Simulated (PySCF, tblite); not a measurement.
# C₅H₁₆BNS₂: geometry, infrared bands and NMR shifts

Wanted: the infrared bands and NMR shifts of C₅H₁₆BNS₂ (`CS[BH-]([NH2+]C(C)C)SC`), by calculation.

The runs use tblite 0.8.0 and PySCF 2.14.0, with density-fitted response routines of our own; the level of theory stands in each step. All values are computed, except where a source is named. Atoms count from 0, in the outputs and in this text.

### 1 The molecule as given

25 atoms, charge 0, multiplicity 1; geometry from: force field or distance geometry start.

Bonds of the start (Å): C0–S1 1.79, S1–B2 1.90, B2–N3 1.50, N3–C4 1.45, C4–C5 1.51, C4–C6 1.53, B2–S7 1.88, S7–C8 1.80, C0–H9 1.12, C0–H10 1.12, C0–H11 1.11, B2–H12 1.19, N3–H13 1.04, N3–H14 1.04, C4–H15 1.12, C5–H16 1.09, C5–H17 1.12, C5–H18 1.12, C6–H19 1.12, C6–H20 1.10, C6–H21 1.12, C8–H22 1.14, C8–H23 1.12, C8–H24 1.10.

### 2 Geometry optimisation with GFN2-xTB

Job settings and geometry (Å):

```
{"job": {"kind": "relax", "xc": "GFN2-xTB", "basis": "xTB"}, "charge": 0, "multiplicity": 1}
C     -3.498900     1.160400     0.254100
S     -1.838000     1.320000     0.895900
B     -0.579800     0.609200    -0.330300
N      0.793200     0.922600     0.188200
C      1.713200    -0.195500     0.191200
C      1.885600    -0.850300    -1.160300
C      3.076500     0.397200     0.531600
S     -0.929800    -1.225700    -0.528200
C     -1.849200    -1.768600     0.918300
H     -3.984800     2.160700     0.089100
H     -4.180500     0.633300     0.962600
H     -3.466800     0.665900    -0.740600
H     -0.743300     1.223700    -1.337800
H      0.735200     1.234400     1.181100
H      1.233600     1.705200    -0.336500
H      1.488100    -0.954500     0.987200
H      1.123000    -0.586600    -1.892400
H      1.947300    -1.962100    -1.013200
H      2.875000    -0.538700    -1.590700
H      3.216100     0.513000     1.635400
H      3.912700    -0.208500     0.162500
H      3.109000     1.386700     0.017000
H     -2.406000    -0.919800     1.427800
H     -1.102900    -2.129900     1.673900
H     -2.539600    -2.567900     0.602000
```

On the command line:

```bash
> OMP_NUM_THREADS=1 python probes_run.py task.json out
```

One launch serves the whole session: the jobs run in the order shown.

What it wrote:

```text
step      E/eV     max force
  0    -802.88967    2.806
  1    -803.31849    1.418
  2    -803.49883    0.710
  3    -803.57646    0.523
  4    -803.64963    0.455
  5    -803.68789    0.412
  6    -803.72025    0.380
  7    -803.74780    0.364
  8    -803.77072    0.355
  9    -803.78974    0.347
 10    -803.80508    0.285
 11    -803.81632    0.242
 12    -803.82630    0.233
 13    -803.83588    0.291
 14    -803.84357    0.212
 15    -803.84915    0.168
 16    -803.85374    0.168
 17    -803.85843    0.199
 18    -803.86374    0.201
 19    -803.86939    0.166
 20    -803.87545    0.175
 21    -803.88276    0.210
 22    -803.89170    0.295
 23    -803.90063    0.253
 24    -803.90844    0.180
 25    -803.91518    0.182
 26    -803.92182    0.217
 27    -803.92966    0.223
 28    -803.93781    0.188
 29    -803.94542    0.187
 30    -803.95220    0.186
 31    -803.95866    0.217
 32    -803.96534    0.167
 33    -803.97193    0.199
 34    -803.97606    0.288
 35    -803.98300    0.269
 36    -803.98819    0.150
 37    -803.99632    0.123
 38    -803.99994    0.180
 39    -804.00678    0.216
 40    -804.01235    0.178
 41    -804.01974    0.192
 42    -804.02621    0.171
 43    -804.03303    0.172
 44    -804.03968    0.177
 45    -804.04597    0.218
 46    -804.05220    0.225
 47    -804.05915    0.188
 48    -804.06687    0.156
 49    -804.07098    0.117
 50    -804.07419    0.144
 51    -804.07762    0.130
 52    -804.08066    0.120
 53    -804.08389    0.132
 54    -804.08715    0.143
 55    -804.09074    0.125
 56    -804.09402    0.125
 57    -804.09778    0.124
 58    -804.10121    0.100
 59    -804.10376    0.089
 60    -804.10540    0.072
 61    -804.10701    0.108
 62    -804.10915    0.141
 63    -804.11168    0.136
 64    -804.11382    0.123
 65    -804.11550    0.077
 66    -804.11661    0.079
 67    -804.11782    0.067
 68    -804.11913    0.082
 69    -804.12042    0.081
 70    -804.12153    0.070
 71    -804.12263    0.082
 72    -804.12376    0.089
 73    -804.12497    0.092
 74    -804.12615    0.090
 75    -804.12720    0.078
 76    -804.12812    0.064
 77    -804.12918    0.073
 78    -804.13037    0.093
 79    -804.13164    0.091
 80    -804.13273    0.075
 81    -804.13356    0.063
 82    -804.13426    0.062
 83    -804.13499    0.072
 84    -804.13579    0.073
 85    -804.13660    0.065
 86    -804.13728    0.065
 87    -804.13794    0.071
 88    -804.13888    0.076
 89    -804.14048    0.091
 90    -804.14264    0.101
 91    -804.14507    0.106
 92    -804.14765    0.100
 93    -804.14975    0.151
 94    -804.15249    0.179
 95    -804.15510    0.123
 96    -804.15891    0.132
 97    -804.16023    0.121
 98    -804.16300    0.128
 99    -804.16517    0.135
100    -804.16690    0.101
101    -804.16897    0.092
102    -804.17089    0.077
103    -804.17308    0.089
104    -804.17449    0.081
105    -804.17573    0.071
106    -804.17679    0.071
107    -804.17808    0.064
108    -804.17911    0.102
109    -804.18011    0.071
110    -804.18099    0.051
111    -804.18182    0.052
112    -804.18241    0.072
113    -804.18343    0.081
114    -804.18453    0.074
115    -804.18577    0.083
116    -804.18688    0.088
117    -804.18782    0.075
118    -804.18884    0.079
119    -804.19013    0.067
120    -804.19160    0.091
121    -804.19332    0.109
122    -804.19499    0.087
123    -804.19659    0.093
124    -804.19805    0.097
125    -804.19904    0.119
126    -804.20066    0.100
127    -804.20201    0.072
128    -804.20332    0.068
129    -804.20410    0.065
130    -804.20541    0.067
131    -804.20692    0.085
132    -804.20896    0.100
133    -804.21109    0.098
134    -804.21301    0.096
135    -804.21192    0.245
136    -804.21583    0.133
137    -804.21698    0.082
138    -804.21857    0.078
139    -804.21991    0.063
140    -804.22061    0.048
141    -804.22116    0.048
142    -804.22147    0.039
143    -804.22178    0.039
144    -804.22209    0.046
145    -804.22232    0.047
146    -804.22248    0.049
147    -804.22272    0.036
148    -804.22297    0.027
149    -804.22325    0.029
150    -804.22354    0.032
151    -804.22385    0.043
152    -804.22421    0.047
153    -804.22459    0.048
154    -804.22496    0.043
155    -804.22524    0.052
156    -804.22546    0.050
157    -804.22569    0.030
158    -804.22597    0.037
159    -804.22608    0.027
160    -804.22623    0.027
161    -804.22635    0.020
162    -804.22650    0.019
163    -804.22664    0.020
164    -804.22675    0.024
165    -804.22685    0.021
166    -804.22698    0.026
167    -804.22718    0.031
168    -804.22743    0.031
169    -804.22762    0.027
170    -804.22779    0.027
171    -804.22794    0.020
172    -804.22807    0.025
173    -804.22816    0.016
174    -804.22823    0.021
175    -804.22832    0.017
176    -804.22841    0.020
177    -804.22848    0.017
178    -804.22853    0.012
179    -804.22856    0.012
180    -804.22859    0.009
```

Hardware: 1 thread of Arm Neoverse V2, shared host.

Step by step: (not every step is listed)

| step | energy from step 0 (eV) | largest force (eV/Å) |
| --- | --- | --- |
| 0 | 0.0000 | 2.8064 |
| 1 | -0.4288 | 1.4178 |
| 2 | -0.6092 | 0.7099 |
| 3 | -0.6868 | 0.5226 |
| 4 | -0.7600 | 0.4554 |
| 5 | -0.7982 | 0.4115 |
| 6 | -0.8306 | 0.3798 |
| 7 | -0.8581 | 0.3644 |
| 8 | -0.8810 | 0.3550 |
| 24 | -1.0188 | 0.1798 |
| 40 | -1.1227 | 0.1778 |
| 56 | -1.2043 | 0.1254 |
| 72 | -1.2341 | 0.0894 |
| 88 | -1.2492 | 0.0756 |
| 104 | -1.2848 | 0.0809 |
| 120 | -1.3019 | 0.0911 |
| 136 | -1.3262 | 0.1334 |
| 152 | -1.3345 | 0.0473 |
| 168 | -1.3378 | 0.0310 |
| 175 | -1.3387 | 0.0172 |
| 176 | -1.3387 | 0.0197 |
| 177 | -1.3388 | 0.0172 |
| 178 | -1.3389 | 0.0118 |
| 179 | -1.3389 | 0.0115 |
| 180 | -1.3389 | 0.0092 |

Distances of close pairs at the start and the end, largest changes first:

| bond | before (Å) | after (Å) | change (Å) |
| --- | --- | --- | --- |
| B2–N3 | 1.501 | 1.627 | +0.126 |
| C8–H22 | 1.136 | 1.087 | -0.048 |
| C0–H9 | 1.124 | 1.087 | -0.038 |
| C5–H17 | 1.123 | 1.086 | -0.037 |
| C5–H18 | 1.123 | 1.089 | -0.034 |
| C8–H23 | 1.122 | 1.088 | -0.033 |
| N3–C4 | 1.448 | 1.480 | +0.032 |
| C6–H19 | 1.119 | 1.088 | -0.030 |

The end geometry stands in the next job.

### 3 Vibrational analysis with GFN2-xTB

Job settings and geometry (Å):

```
{"job": {"kind": "ir", "xc": "GFN2-xTB", "basis": "xTB"}, "charge": 0, "multiplicity": 1}
C     -3.512939     1.371294    -0.265737
S     -1.940536     1.545811     0.616038
B     -0.901903     0.244077    -0.347536
N      0.588734     0.492370     0.255191
C      1.693857    -0.353866    -0.248566
C      2.114079     0.126056    -1.628754
C      2.858168    -0.316618     0.733315
S     -1.346136    -1.566521     0.011884
C     -1.454376    -1.552537     1.835908
H     -3.363173     1.623825    -1.311848
H     -4.221115     2.053280     0.193986
H     -3.856165     0.344518    -0.172943
H     -0.929709     0.440805    -1.510361
H      0.484893     0.349003     1.260883
H      0.809540     1.479346     0.119723
H      1.294449    -1.371560    -0.321146
H      1.269646     0.095599    -2.309905
H      2.896399    -0.515244    -2.023697
H      2.493865     1.145372    -1.583313
H      2.549998    -0.660090     1.718913
H      3.657761    -0.965663     0.387610
H      3.253907     0.693797     0.822669
H     -1.874651    -0.603141     2.158955
H     -0.468505    -1.707262     2.270325
H     -2.107020    -2.368507     2.126232
```

What it wrote:

```text
mode    cm-1     km/mol
  1      27.8      0.06
  2      35.7      4.59
  3      57.9      1.17
  4      92.7      7.02
  5     100.0      8.73
  6     115.0      1.43
  7     146.0      2.06
  8     160.5     15.26
  9     178.0      2.40
 10     199.6      0.44
 11     216.1      2.13
 12     228.6      2.20
 13     282.4      5.63
 14     320.8      0.92
 15     384.5      3.12
 16     398.8      6.48
 17     462.2     21.36
 18     550.0     12.65
 19     623.5     28.64
 20     721.2     47.55
 21     722.2     20.49
 22     745.5      3.53
 23     777.7     31.05
 24     884.2      5.79
 25     943.6     56.61
 26     944.8      3.01
 27     951.4      2.21
 28     957.5      2.74
 29     965.9      0.82
 30     972.5      2.30
 31     978.9      1.04
 32    1001.1     65.85
 33    1006.3     96.31
 34    1054.5     45.09
 35    1130.9    101.69
 36    1167.3     35.50
 37    1209.3      6.10
 38    1221.0    161.69
 39    1305.3     23.06
 40    1316.5      6.18
 41    1323.5      2.32
 42    1328.2      7.89
 43    1408.8     21.94
 44    1421.8      6.14
 45    1452.8      0.62
 46    1453.2      6.49
 47    1458.6      3.12
 48    1470.4     12.74
 49    1477.6      4.80
 50    1488.5      0.54
 51    1493.6      3.41
 52    1495.1     42.07
 53    1501.8      5.19
 54    2557.3    100.65
 55    2943.3      5.99
 56    2988.8     25.48
 57    3005.2      4.95
 58    3021.0     12.18
 59    3023.0     10.15
 60    3025.2      0.45
 61    3030.5     52.12
 62    3033.3     26.86
 63    3050.8     11.17
 64    3058.2      6.17
 65    3061.2      0.59
 66    3065.9     27.61
 67    3074.2      9.88
 68    3310.2     12.32
 69    3316.9     12.04
```

Which atoms move in the most intense modes:

| cm⁻¹ | km/mol | atoms |
| --- | --- | --- |
| 721 | 47.5 | B2 29 %, N3 24 %, C8 18 %, S7 10 % |
| 944 | 56.6 | H22 30 %, H24 26 %, H12 14 %, C8 10 % |
| 1001 | 65.8 | H12 61 % |
| 1006 | 96.3 | H12 58 % |
| 1131 | 101.7 | C4 24 %, H13 14 %, H15 13 % |
| 1221 | 161.7 | H13 30 %, H14 19 %, H15 15 % |
| 2557 | 100.7 | H12 93 % |
| 3030 | 52.1 | H21 55 %, H18 37 % |

### 4 Shielding tensors: PBE0/pcSseg-1

Settings changed since step 3:

```diff
@@ -1,2 +1,2 @@
-{"job": {"kind": "ir", "xc": "GFN2-xTB", "basis": "xTB"}, "charge": 0, "multiplicity": 1}
+{"job": {"kind": "nmr", "xc": "PBE0", "basis": "pcSseg-1"}, "charge": 0, "multiplicity": 1}
 C     -3.512939     1.371294    -0.265737
```

With the program's defaults for keys left out, this is: GIAO PBE0/pcSseg-1 NMR shielding, non-relativistic, gas phase.

What it wrote:

```text
coarse grid: 20752 points
cycle   1  E = -1075.3992271443  dE =  6.887e-01  |g| = 4.658e-01  |ddm| = 4.295e+00
cycle   2  E = -1075.4134905357  dE = -1.426e-02  |g| = 4.486e-01  |ddm| = 1.181e+00
cycle   3  E = -1075.4653121780  dE = -5.182e-02  |g| = 6.092e-02  |ddm| = 5.142e-01
cycle   4  E = -1075.4659564189  dE = -6.442e-04  |g| = 3.054e-02  |ddm| = 7.881e-02
cycle   5  E = -1075.4661560676  dE = -1.996e-04  |g| = 6.225e-03  |ddm| = 3.348e-02
cycle   6  E = -1075.4661649233  dE = -8.856e-06  |g| = 2.054e-03  |ddm| = 1.033e-02
final grid: 187688 points
cycle   7  E = -1075.5220201603  dE = -7.134e-05  |g| = 1.394e-02  |ddm| = 4.615e-02
cycle   8  E = -1075.5219958871  dE =  2.427e-05  |g| = 1.710e-02  |ddm| = 3.090e-02
cycle   9  E = -1075.5220690845  dE = -7.320e-05  |g| = 1.146e-03  |ddm| = 1.831e-02
cycle  10  E = -1075.5220693587  dE = -2.741e-07  |g| = 3.482e-04  |ddm| = 1.409e-03
cycle  11  E = -1075.5220693846  dE = -2.600e-08  |g| = 8.198e-05  |ddm| = 3.386e-04
cycle  12  E = -1075.5220693861  dE = -1.481e-09  |g| = 3.124e-05  |ddm| = 9.990e-05
cycle  13  E = -1075.5220693864  dE = -2.412e-10  |g| = 3.465e-06  |ddm| = 3.337e-05
converged SCF energy = -1075.5220693864

GIAO shielding tensors (ppm)
atom      isotropic    diamagn.    paramagn.     s11        s22        s33       span
  0 C      170.253     250.549     -80.296    158.167    163.267    189.325     31.158
  1 S      695.188    1061.629    -366.441    553.406    629.631    902.526    349.120
  2 B      105.815     190.141     -84.326     84.940    111.689    120.815     35.874
  3 N      178.130     325.314    -147.184    150.740    164.410    219.240     68.500
  4 C      141.649     242.600    -100.951    122.182    135.476    167.290     45.108
  5 C      165.850     248.223     -82.374    150.385    159.294    187.871     37.487
  6 C      160.244     247.557     -87.313    139.698    153.044    187.991     48.294
  7 S      679.805    1060.170    -380.366    571.011    605.354    863.048    292.037
  8 C      177.740     253.047     -75.308    167.799    172.717    192.703     24.904
  9 H       29.665      30.368      -0.703     23.820     27.295     37.878     14.058
 10 H       29.971      28.835       1.135     24.010     26.605     39.297     15.287
 11 H       29.483      30.950      -1.467     22.622     29.545     36.283     13.661
 12 H       28.202      33.005      -4.803     24.736     28.822     31.049      6.313
 13 H       29.005      37.129      -8.124     22.638     29.988     34.389     11.751
 14 H       29.027      35.778      -6.751     21.554     30.058     35.469     13.915
 15 H       27.222      31.947      -4.725     21.495     27.777     32.394     10.899
 16 H       29.700      30.860      -1.160     23.742     30.221     35.136     11.394
 17 H       30.615      29.168       1.447     26.172     27.491     38.183     12.011
 18 H       31.236      30.664       0.571     27.790     28.753     37.164      9.374
 19 H       30.621      30.205       0.416     25.661     29.463     36.740     11.079
 20 H       30.328      28.301       2.027     25.830     27.297     37.855     12.025
 21 H       30.739      29.869       0.870     27.353     28.517     36.347      8.993
 22 H       28.510      32.327      -3.817     21.612     30.134     33.784     12.172
 23 H       30.517      32.895      -2.378     23.716     29.202     38.633     14.918
 24 H       29.947      29.995      -0.048     23.992     26.528     39.322     15.330
```

It took 64 s on 1 thread of Arm Neoverse V2, shared host; peak memory 1.2 GiB.

Shifts follow as δ = σ(reference) − σ, with reference shieldings (ppm) from runs at the same level and on the same kind of geometry: 1H TMS 31.72, 13C TMS 186.9, 15N NH3 267.7, 11B BF3·OEt2 100.1, 33S CS2 504. The references are single molecules in the gas phase, so shifts against H2O, NH3, PH3, H3PO4 or CFCl3 are not on the usual liquid scales and can be off by tens of ppm. Atoms listed in one row are averaged.

| atoms | environment | σ (ppm) | δ (ppm) | δ scaled to CDCl3 |
| --- | --- | --- | --- | --- |
| C4 | sp3 CH bonded to N | 141.6 | 45.3 | 42.3 |
| C5, C6 | methyl carbon | 163.0 | 23.9 | 21.4 |
| C0, C8 | methyl carbon bonded to S | 174.0 | 12.9 | 6.3 |
| H15 | hydrogen on an sp3 CH bonded to N | 27.22 | 4.50 | 4.34 |
| H12 | hydrogen on a boron bonded to N, 2 S | 28.20 | 3.51 | – |
| H13, H14 | hydrogen on a donor nitrogen of a Lewis adduct | 29.02 | 2.70 | – |
| H9, H10, H11, H22, H23, H24 | hydrogen on a methyl carbon bonded to S | 29.68 | 2.03 | 2.02 |
| H16, H17, H18, H19, H20, H21 | hydrogen on a methyl carbon | 30.54 | 1.18 | 1.22 |
| S1, S7 | sulfur bonded to C, B | 687 | -184 | – |
| B2 | boron bonded to N, 2 S, H | 105.8 | -5.7 | – |
| N3 | donor nitrogen of a Lewis adduct | 178.1 | 89.6 | – |

The scaled column applies a straight-line fit of computed shieldings to shifts measured in CDCl3, with any fitted terms for Cl, Br or S neighbours (root-mean-square error 0.16 ppm for H, 1.9 ppm for C).

The run also stored atomic charges by several schemes (e):

| atoms | Mulliken | IAO | Hirshfeld | ESP fit |
| --- | --- | --- | --- | --- |
| C0, C8 | -0.37 | -0.50 | -0.13 | -0.16 |
| S1, S7 | -0.28 | -0.09 | -0.12 | -0.38 |
| B2 | 0.02 | -0.23 | 0.00 | 0.20 |
| N3 | -0.40 | -0.28 | -0.05 | -0.98 |
| C4 | -0.22 | 0.00 | 0.04 | 0.89 |
| C5, C6 | -0.22 | -0.43 | -0.11 | -0.62 |

Mayer bond orders: C0–S1 1.00, S1–B2 0.96, B2–N3 0.58, N3–C4 0.88, C4–C5 1.04, C4–C6 1.04, B2–S7 0.97, S7–C8 0.99.

### 5 Results

| quantity | value |
| --- | --- |
| strongest single infrared mode (GFN2-xTB) | 1221 cm⁻¹, 162 km/mol |
| zero-point energy (GFN2-xTB) | 132.8 kcal/mol |
| 13C shifts against TMS (PBE0/pcSseg-1, means over atoms taken as alike) | 45.3, 23.9, 12.9 ppm |
| 1H shifts against TMS (PBE0/pcSseg-1, means over atoms taken as alike) | 4.50, 3.51, 2.70, 2.03, 1.18 ppm |
| 33S shifts against CS2 (PBE0/pcSseg-1, means over atoms taken as alike) | -184 ppm |
| 11B shifts against BF3·OEt2 (PBE0/pcSseg-1) | -5.7 ppm |
| 15N shifts against NH3 (PBE0/pcSseg-1) | 89.6 ppm |

In words: The optimisation took 180 steps and gained 1.339 eV; among the close pairs (by a distance rule), B2–N3 changed most, from 1.501 to 1.627 Å. All 69 modes are real, so the xTB geometry is a minimum. The strongest single mode, at 1221 cm⁻¹, is spread over several atoms, H13, H14, H15 among them. Unscaled tight-binding wavenumbers are off by several per cent, some by more. Its intensities can rank the bands wrongly. The most deshielded carbon is C4 (sp3 CH bonded to N), at 45.3 ppm: pulled downfield by the heteroatom. The most deshielded hydrogen is H15 (hydrogen on an sp3 CH bonded to N), at 4.50 ppm: its carbon carries N, hence the downfield position. At PBE0/pcSseg-1: The widest tensor belongs to S1, S7: span 321 ppm, with a paramagnetic part of -373 ppm.
